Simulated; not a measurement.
# RaGe3 (AuCu3 type): response to moved atoms and strain

Aim: move atoms of RaGe3 (AuCu3 type) or strain its cell, and read the forces, the stress and the rise in energy. The cell was built by placing the elements on the sites of a structure type; the runs don't test whether it is the stable form.

Computed with an electronic-structure code (DFT PBEsol, scalar-relativistic, plane waves, PAW, unless a step's input says otherwise).

### Step 1. The system as given

Symmetry: Pm-3m, No. 221, cubic system. Conventional cell: a = 4.660 Å, b = 4.660 Å, c = 4.660 Å, α = 90.00°, β = 90.00°, γ = 90.00°. Around Ra (site symmetry m-3m) lie 12 Ge at 3.30 Å. Ge (site symmetry 4/mmm) has 4 Ra at 3.30 Å and 8 Ge at 3.30 Å as nearest neighbours.

Structure file:

```xyz
4
Lattice="4.6602 0.0000 0.0000 0.0000 4.6602 0.0000 0.0000 0.0000 4.6602" Properties=species:S:1:pos:R:3 pbc="T T T"
Ra    0.0000    0.0000    0.0000
Ge    0.0000    2.3301    2.3301
Ge    2.3301    2.3301    0.0000
Ge    2.3301    0.0000    2.3301
```

This cell comes from an earlier session at PBEsol: 25.302 Å³/atom at 0.01 GPa, on a 8×8×8 mesh.

The changes: atom 4 (Ge) moved 0.05 Å along z; strain e2 = +0.02, atoms carried along.

### Step 2. Atom 4 (Ge) moved 0.05 Å along z

File input.yaml:

```yaml
crystal:
  lattice:
    - [4.6602224248, 0.0, 0.0]
    - [0.0, 4.6602224248, 0.0]
    - [0.0, 0.0, 4.6602224248]
  atoms:
    - { symbol: Ra, position: [0.0, 0.0, 0.0] }
    - { symbol: Ge, position: [0.0, 0.5, 0.5] }
    - { symbol: Ge, position: [0.5, 0.5, 0.0] }
    - { symbol: Ge, position: [0.5, 0.0, 0.5107291016] }
basis:
  ecutwfc: 600
  ecutrho_ratio: 5
kpoints:
  mp_grid: { grid: [8, 8, 8] }
hamiltonian:
  xc: pbesol
scf:
  occupations: { method: gaussian, width: 0.05 }
output:
  forces: true
  stress: true
  eigenvalues: true
```

The log of the run:

```text
Warning: RAYON_NUM_THREADS=4 ignored (pool sized by the plan → 4); use --threads N
Engine: dft, x86_64-unknown-linux-gnu
Pseudopotentials: kind: paw
Pseudopotential: Ra, paw, valence charge 20, recommended cutoff 540 eV (normal), Ra.paw
Pseudopotential: Ge, paw, valence charge 14, recommended cutoff 420 eV (normal), Ge.paw
Functional definition: PBEsol
  exchange = pbesol_x
  correlation = pbesol_c
Crystal: 4 atoms, lattice volume = 101.209 Å³
Basis set: ecut = 600 eV, 3407 PW (Γ), exchange–correlation on 90×90×90 points (8 copies of the dense FFT grid, shifted against one another)
Bands: 38, of which v1, the nominal top of the filled ones, is band 31 counted from 1 (30 counted from 0)
Symmetry: 4 space group operations
Space group: Pmm2 (ITA 25), of the structure as read, at distance tolerance 4.7e-5 Å
k-points: 125 of 512 (time reversal used)
Non-local potential: Ra, projectors of the file, l = 0: 3, l = 1: 3, l = 2: 3, l = 3: 3
Non-local potential: Ge, projectors of the file, l = 0: 2, l = 1: 2, l = 2: 3, l = 3: 1
PAW form: soft (Blöchl's): semilocal exchange-correlation on the pseudo side does not see the compensation charge
PAW frozen core: Ra, regenerated for the run's functional, and the local potential with it (the file was generated under x = pbe(κ = 0.804, μ = 0.2195149727645171), c = pbe(β = 0.06672455060314922))
PAW frozen core: Ge, regenerated for the run's functional, and the local potential with it (the file was generated under x = pbe(κ = 0.804, μ = 0.2195149727645171), c = pbe(β = 0.06672455060314922))
PAW one-centre angular grid: Ra, 590 points (default); XC on 64 Gauss nodes
PAW one-centre angular grid: Ge, 590 points (default); XC on 64 Gauss nodes
Initial density: superposition of atomic densities (chi_scale 0.1, normalization cell, long waves kept (reshape's long-wave potential 0.00 eV rms))
Initial wavefunctions: pseudopotential atomic-orbital guess
Functional: x = pbesol(κ = 0.804, μ = 0.12345679012345678), c = pbesol(β = 0.046)
SCF iter   1: F=—  HF=-27948.981154 eV  |F-HF|=—  |Δ(HF+E_count)|=         —  Δρ=5.50e-2  dr2=8.58e0  ethr=3.10e-3  ⟨swp⟩=9.8  Hψ=23047  notcnv=0  defer=2
preconditioner: auto → Resta (q_TF=auto, 2.514 Å⁻¹)  ε∞=3.0  [insulator: Δε(μ)=0.111 eV  Ē_g=18.370 eV  σ=0.050 eV  W_gap=0.88  n_scr=26 (ndim 8)  ℏωp=26.1 eV  f_vac=0.000  D(μ)=0.53/eV (n_scr^D=0)  ε∞_Penn≈3.0]
SCF iter   2: F=—  HF=-27946.114639 eV  |F-HF|=—  |Δ(HF+E_count)|=    2.87e0  Δρ=1.92e-2  dr2=1.21e0  ethr=3.10e-3  ⟨swp⟩=3.8  Hψ=10332  notcnv=0  defer=297
preconditioner: auto → Kerker (q_TF=auto, 2.514 Å⁻¹)  [metal: Δε(μ)=0.048 eV  Ē_g=19.739 eV  σ=0.050 eV  W_gap=0.43  n_scr=26 (ndim 8)  ℏωp=26.1 eV  f_vac=0.000  D(μ)=1.66/eV (n_scr^D=6)]
SCF iter   3: F=—  HF=-27945.624682 eV  |F-HF|=—  |Δ(HF+E_count)|=   4.90e-1  Δρ=7.83e-3  dr2=9.92e-2  ethr=1.94e-3  ⟨swp⟩=4.6  Hψ=9325  notcnv=0  defer=294
SCF iter   4: F=—  HF=-27945.579864 eV  |F-HF|=—  |Δ(HF+E_count)|=   4.48e-2  Δρ=2.80e-3  dr2=5.71e-3  ethr=1.60e-4  ⟨swp⟩=3.5  Hψ=9760  notcnv=0  defer=278
SCF iter   5: F=—  HF=-27945.579944 eV  |F-HF|=—  |Δ(HF+E_count)|=   7.95e-5  Δρ=5.84e-4  dr2=4.74e-4  ethr=9.21e-6  ⟨swp⟩=2.2  Hψ=8691  notcnv=0  defer=272
SCF iter   6: F=—  HF=-27945.579851 eV  |F-HF|=—  |Δ(HF+E_count)|=   9.23e-5  Δρ=1.39e-4  dr2=3.31e-5  ethr=7.65e-7  ⟨swp⟩=2.0  Hψ=5384  notcnv=0  defer=270
SCF iter   7: F=—  HF=-27945.579844 eV  |F-HF|=—  |Δ(HF+E_count)|=   7.14e-6  Δρ=3.13e-5  dr2=1.44e-6  ethr=5.34e-8  ⟨swp⟩=2.0  Hψ=5887  notcnv=0  defer=270
SCF iter   8: F=-27945.579844 eV  HF=-27945.579844 eV  |F-HF|=6.01e-8  |Δ(HF+E_count)|=   4.31e-7  Δρ=7.55e-6  dr2=6.08e-8  ethr=1.61e-10  ⟨swp⟩=11.6  Hψ=30062  notcnv=0
SCF 1 converged in 8 iterations: F = -27945.579844 eV  dr2 = 6.08e-8
SCF converged after 8 iterations
Free energy (F): -27945.579844 eV
Harris-Foulkes:  -27945.579844 eV  (|F-HF|=6.01e-8)
Internal energy: -27945.578577 eV  (E = F + TS)
E sigma→0 (E₀):  -27945.579210 eV
Entropy (-TS):   -0.001267 eV (-0.317 meV/atom)
Fermi energy:    10.595781 eV
--- Per-component energies (eV) ---
  E_band       = -875.185744
  E_kinetic    = 657.669791
  E_local      = -9338.498189  (includes V_loc(G=0)·N_el)
  E_nonlocal   = 1739.411583
  E_hartree    = 3900.034006
  E_xc         = -819.109573
  E_vxc        = -389.931991  (∫ρ·V_xc dr)
  E_paw        = -17187.426478  (= ΣΔE_a)
  E_vpaw       = -1343.906883  (= ΣTr[D̂ρ^β])
  E_aug_tail   = 0.000297  (compensation charges beyond the density's cutoff)
  E_ewald      = -6900.632038
  E_core_change = 2.972023  (= ΣΔE_core)
  E_smearing   = -0.001267  (= −TS)
  E_closure    = 0.000000  (closes the sum)
  Σ components = -27945.579844   (vs F -27945.579844, Δ=0.00e0)
--- Forces (eV/Å), atoms counted from 1 ---
  atom   1  Ra     0.00000000     0.00000000     0.19532437
  atom   2  Ge     0.00000000     0.00000000     0.01052743
  atom   3  Ge     0.00000000     0.00000000    -0.08770752
  atom   4  Ge     0.00000000     0.00000000    -0.11815824
  max |Σ_I F_I| component: 1.40e-5 eV/Å
--- Stress (GPa, compression-positive) ---
        0.056555       0.000000       0.000000
        0.000000       0.014723       0.000000
        0.000000       0.000000       0.028701
  P = ⅓ Tr σ = 0.0333 GPa (0.333 kbar)
--- Band table (eV; the first three rows and the last of 125) ---
  k-point 0: bands = ["-51.7310", "-51.7308", "-51.7303", "-51.7302", "-51.7301", "-17.9675", "-13.7952", "-13.7916", "-13.7915", "-13.7912", "-13.7663", "-13.7656", "-13.7474", "-13.7468", "-13.7467", "-13.7467", "-13.7465", "-13.7348", "-13.7348", "-13.7342", "-13.7144", "-0.0888", "-0.0860", "-0.0843", "0.3942", "4.3904", "4.3956", "9.0840", "9.0859", "9.0870", "11.9386", "11.9406", "11.9418", "13.7871", "13.7917", "14.1649", "14.4221", "14.4231"]
  k-point 1: bands = ["-51.7310", "-51.7308", "-51.7303", "-51.7302", "-51.7301", "-17.9654", "-13.7944", "-13.7913", "-13.7895", "-13.7892", "-13.7670", "-13.7658", "-13.7476", "-13.7469", "-13.7469", "-13.7467", "-13.7454", "-13.7370", "-13.7364", "-13.7348", "-13.7154", "-0.4619", "-0.0690", "-0.0673", "0.8090", "4.3115", "4.4396", "9.0332", "9.0350", "9.1266", "11.2329", "11.6479", "11.6481", "13.8902", "14.4936", "14.6245", "14.7179", "15.0374"]
  k-point 2: bands = ["-51.7310", "-51.7308", "-51.7303", "-51.7302", "-51.7301", "-17.9604", "-13.7924", "-13.7908", "-13.7836", "-13.7833", "-13.7696", "-13.7657", "-13.7483", "-13.7477", "-13.7474", "-13.7464", "-13.7428", "-13.7424", "-13.7422", "-13.7348", "-13.7182", "-0.9067", "-0.0270", "-0.0253", "1.4034", "4.0213", "4.5584", "8.8704", "8.8717", "9.4359", "10.2696", "11.3164", "11.3186", "13.6455", "14.6703", "14.6771", "14.6829", "14.8323"]
  k-point 124: bands = ["-51.7309", "-51.7308", "-51.7303", "-51.7302", "-51.7301", "-17.9345", "-13.7833", "-13.7828", "-13.7828", "-13.7671", "-13.7671", "-13.7668", "-13.7625", "-13.7624", "-13.7623", "-13.7525", "-13.7419", "-13.7414", "-13.7237", "-13.7233", "-13.7232", "-0.4831", "-0.4787", "-0.4782", "2.8935", "2.8952", "2.8989", "6.5924", "9.7280", "9.7285", "9.7310", "14.7546", "14.8622", "14.8624", "14.9956", "15.7531", "15.7594", "17.1545"]
```

It took 32 s on 4 threads of an x86-64 CPU, shared host; peak memory 1 GiB.

In short: volume 25.302 Å³/atom, pressure 0.03 GPa, a metal on this mesh.

Forces on the atoms, as numbers:

```
atom  x (eV/Å)  y (eV/Å)  z (eV/Å)
 Ra1     0.000     0.000     0.195
 Ge2     0.000     0.000     0.011
 Ge3     0.000     0.000    -0.088
 Ge4     0.000     0.000    -0.118
```

### Step 3. Strain e2 = +0.02, atoms carried along

input.yaml: that of step 2 with these lines changed.

```diff
@@ -3,3 +3,3 @@
     - [4.6602224248, 0.0, 0.0]
-    - [0.0, 4.6602224248, 0.0]
+    - [0.0, 4.7534268733, 0.0]
     - [0.0, 0.0, 4.6602224248]
@@ -9,3 +9,3 @@
     - { symbol: Ge, position: [0.5, 0.5, 0.0] }
-    - { symbol: Ge, position: [0.5, 0.0, 0.5107291016] }
+    - { symbol: Ge, position: [0.5, 0.0, 0.5] }
 basis:
```

The log of the run:

```text
Warning: RAYON_NUM_THREADS=4 ignored (pool sized by the plan → 4); use --threads N
[... 7 set-up lines as earlier in the session ...]
Crystal: 4 atoms, lattice volume = 103.233 Å³
Basis set: ecut = 600 eV, 3455 PW (Γ), exchange–correlation on 90×90×90 points (8 copies of the dense FFT grid, shifted against one another)
Bands: 38, of which v1, the nominal top of the filled ones, is band 31 counted from 1 (30 counted from 0)
Symmetry: 16 space group operations
Space group: P4/mmm (ITA 123), of the structure as read, at distance tolerance 4.7e-5 Å
k-points: 75 of 512
[... 10 set-up lines as earlier in the session ...]
SCF iter   1: F=—  HF=-27948.980865 eV  |F-HF|=—  |Δ(HF+E_count)|=         —  Δρ=5.44e-2  dr2=8.63e0  ethr=3.10e-3  ⟨swp⟩=9.9  Hψ=13870  notcnv=0  defer=3
preconditioner: auto → Kerker (q_TF=auto, 2.506 Å⁻¹)  [metal: Δε(μ)=0.040 eV  Ē_g=18.325 eV  σ=0.050 eV  W_gap=0.37  n_scr=26 (ndim 8)  ℏωp=25.8 eV  f_vac=0.000  D(μ)=1.03/eV (n_scr^D=2)]
SCF iter   2: F=—  HF=-27947.063004 eV  |F-HF|=—  |Δ(HF+E_count)|=    1.92e0  Δρ=3.11e-2  dr2=3.68e0  ethr=3.10e-3  ⟨swp⟩=3.1  Hψ=6015  notcnv=0  defer=179
SCF iter   3: F=—  HF=-27945.868682 eV  |F-HF|=—  |Δ(HF+E_count)|=    1.19e0  Δρ=1.49e-2  dr2=5.39e-1  ethr=3.10e-3  ⟨swp⟩=4.1  Hψ=5814  notcnv=0  defer=172
SCF iter   4: F=—  HF=-27945.585227 eV  |F-HF|=—  |Δ(HF+E_count)|=   2.83e-1  Δρ=5.12e-3  dr2=4.72e-2  ethr=8.69e-4  ⟨swp⟩=3.8  Hψ=6046  notcnv=0  defer=156
SCF iter   5: F=—  HF=-27945.572140 eV  |F-HF|=—  |Δ(HF+E_count)|=   1.31e-2  Δρ=1.44e-3  dr2=2.67e-3  ethr=7.61e-5  ⟨swp⟩=3.0  Hψ=3913  notcnv=0  defer=158
SCF iter   6: F=—  HF=-27945.571781 eV  |F-HF|=—  |Δ(HF+E_count)|=   3.59e-4  Δρ=2.94e-4  dr2=1.73e-4  ethr=4.31e-6  ⟨swp⟩=2.0  Hψ=4519  notcnv=0  defer=158
SCF iter   7: F=—  HF=-27945.571755 eV  |F-HF|=—  |Δ(HF+E_count)|=   2.60e-5  Δρ=7.83e-5  dr2=9.60e-6  ethr=2.79e-7  ⟨swp⟩=2.0  Hψ=4558  notcnv=0  defer=158
SCF iter   8: F=—  HF=-27945.571749 eV  |F-HF|=—  |Δ(HF+E_count)|=   6.07e-6  Δρ=2.98e-5  dr2=1.13e-6  ethr=1.55e-8  ⟨swp⟩=2.0  Hψ=4654  notcnv=0  defer=158
SCF iter   9: F=—  HF=-27945.571749 eV  |F-HF|=—  |Δ(HF+E_count)|=   2.61e-7  Δρ=1.61e-5  dr2=2.88e-7  ethr=1.81e-9  ⟨swp⟩=2.0  Hψ=4565  notcnv=0  defer=158
SCF iter  10: F=-27945.571749 eV  HF=-27945.571749 eV  |F-HF|=1.45e-9  |Δ(HF+E_count)|=   2.87e-7  Δρ=3.55e-6  dr2=1.15e-8  ethr=1.61e-10  ⟨swp⟩=12.5  Hψ=14966  notcnv=0
SCF 1 converged in 10 iterations: F = -27945.571749 eV  dr2 = 1.15e-8
SCF converged after 10 iterations
Free energy (F): -27945.571749 eV
Harris-Foulkes:  -27945.571749 eV  (|F-HF|=1.45e-9)
Internal energy: -27945.570361 eV  (E = F + TS)
E sigma→0 (E₀):  -27945.571055 eV
Entropy (-TS):   -0.001388 eV (-0.347 meV/atom)
Fermi energy:    10.333469 eV
--- Per-component energies (eV) ---
  E_band       = -892.592674
  E_kinetic    = 656.571903
  E_local      = -9409.947196  (includes V_loc(G=0)·N_el)
  E_nonlocal   = 1739.128862
  E_hartree    = 3927.243373
  E_xc         = -818.524171
  E_vxc        = -389.154335  (∫ρ·V_xc dr)
  E_paw        = -17187.288342  (= ΣΔE_a)
  E_vpaw       = -1343.680458  (= ΣTr[D̂ρ^β])
  E_aug_tail   = 0.000300  (compensation charges beyond the density's cutoff)
  E_ewald      = -6855.727112
  E_core_change = 2.972023  (= ΣΔE_core)
  E_smearing   = -0.001388  (= −TS)
  E_closure    = -0.000000  (closes the sum)
  Σ components = -27945.571749   (vs F -27945.571749, Δ=0.00e0)
--- Forces (eV/Å), atoms counted from 1 ---
  atom   1  Ra     0.00000000     0.00000000     0.00000000
  atom   2  Ge     0.00000000     0.00000000     0.00000000
  atom   3  Ge    -0.00000000     0.00000000     0.00000000
  atom   4  Ge     0.00000000     0.00000000     0.00000000
  max |Σ_I F_I| component: 4.18e-29 eV/Å
--- Stress (GPa, compression-positive) ---
       -0.520064       0.000000       0.000000
        0.000000      -1.726619       0.000000
        0.000000       0.000000      -0.520064
  P = ⅓ Tr σ = -0.9222 GPa (-9.222 kbar)
--- Band table (eV; the first three rows and the last of 75) ---
  k-point 0: bands = ["-52.0541", "-52.0528", "-52.0528", "-52.0515", "-52.0507", "-18.2715", "-14.0759", "-14.0717", "-14.0717", "-14.0687", "-14.0510", "-14.0446", "-14.0323", "-14.0281", "-14.0238", "-14.0238", "-14.0238", "-14.0197", "-14.0197", "-14.0124", "-13.9952", "-0.3849", "-0.3512", "-0.3512", "0.2065", "4.0200", "4.1965", "8.7555", "8.8622", "8.8622", "11.6592", "11.6662", "11.6662", "13.3537", "13.5980", "13.8743", "14.1029", "14.1029"]
  k-point 1: bands = ["-52.0541", "-52.0528", "-52.0528", "-52.0515", "-52.0507", "-18.2695", "-14.0753", "-14.0715", "-14.0698", "-14.0667", "-14.0511", "-14.0453", "-14.0325", "-14.0279", "-14.0240", "-14.0240", "-14.0229", "-14.0217", "-14.0197", "-14.0145", "-13.9962", "-0.6945", "-0.3684", "-0.3346", "0.5923", "4.0236", "4.1523", "8.7075", "8.8228", "8.8983", "10.9678", "11.3600", "11.3701", "13.5134", "14.1717", "14.3107", "14.4910", "14.7208"]
  k-point 2: bands = ["-52.0541", "-52.0528", "-52.0528", "-52.0515", "-52.0507", "-18.2647", "-14.0736", "-14.0711", "-14.0646", "-14.0608", "-14.0515", "-14.0469", "-14.0330", "-14.0274", "-14.0273", "-14.0243", "-14.0242", "-14.0205", "-14.0202", "-14.0198", "-13.9990", "-1.1252", "-0.3277", "-0.2938", "1.1758", "3.7658", "4.2264", "8.5534", "8.6843", "9.1936", "10.0108", "11.0165", "11.0292", "13.2862", "14.2604", "14.3179", "14.3635", "14.4718"]
  k-point 74: bands = ["-52.0541", "-52.0528", "-52.0528", "-52.0514", "-52.0507", "-18.2415", "-14.0679", "-14.0619", "-14.0619", "-14.0499", "-14.0499", "-14.0457", "-14.0437", "-14.0414", "-14.0414", "-14.0335", "-14.0235", "-14.0181", "-14.0090", "-14.0025", "-14.0025", "-0.7477", "-0.7477", "-0.7020", "2.6280", "2.6704", "2.6704", "6.4114", "9.2989", "9.4748", "9.4748", "14.4276", "14.4276", "14.5158", "14.6897", "15.2286", "15.5186", "16.7047"]
```

Run time: 16 s. Hardware: 4 threads of an x86-64 CPU, shared host; peak memory 0.91 GiB.

In short: volume 25.808 Å³/atom, pressure -0.92 GPa, metallic.

### Step 4. Results

| change | change of free energy (meV/atom) | largest force (eV/Å) | largest change of stress (GPa) |
| --- | --- | --- | --- |
| atom 4 (Ge) moved 0.05 Å along z | 0.73 | 0.195 | 0.04 |
| strain e2 = +0.02, atoms carried along | 2.76 | 0.000 | 1.74 |

Moving atom 4 by 0.05 Å meets a restoring force of 0.118 eV/Å along the move, a force constant of about 2.4 eV/Å². The strain e2 = +0.02 changes that stress component by -1.74 GPa (compression positive), a ratio of 87 GPa; that is a secant over a finite strain with the atoms carried along, not the elastic constant. No change lowers the energy by more than 0.5 meV/atom; other distortions weren't tried. Spin–orbit coupling is left out, though the cell holds Ra; in elements this heavy it can shift levels and gaps by tenths of an eV.
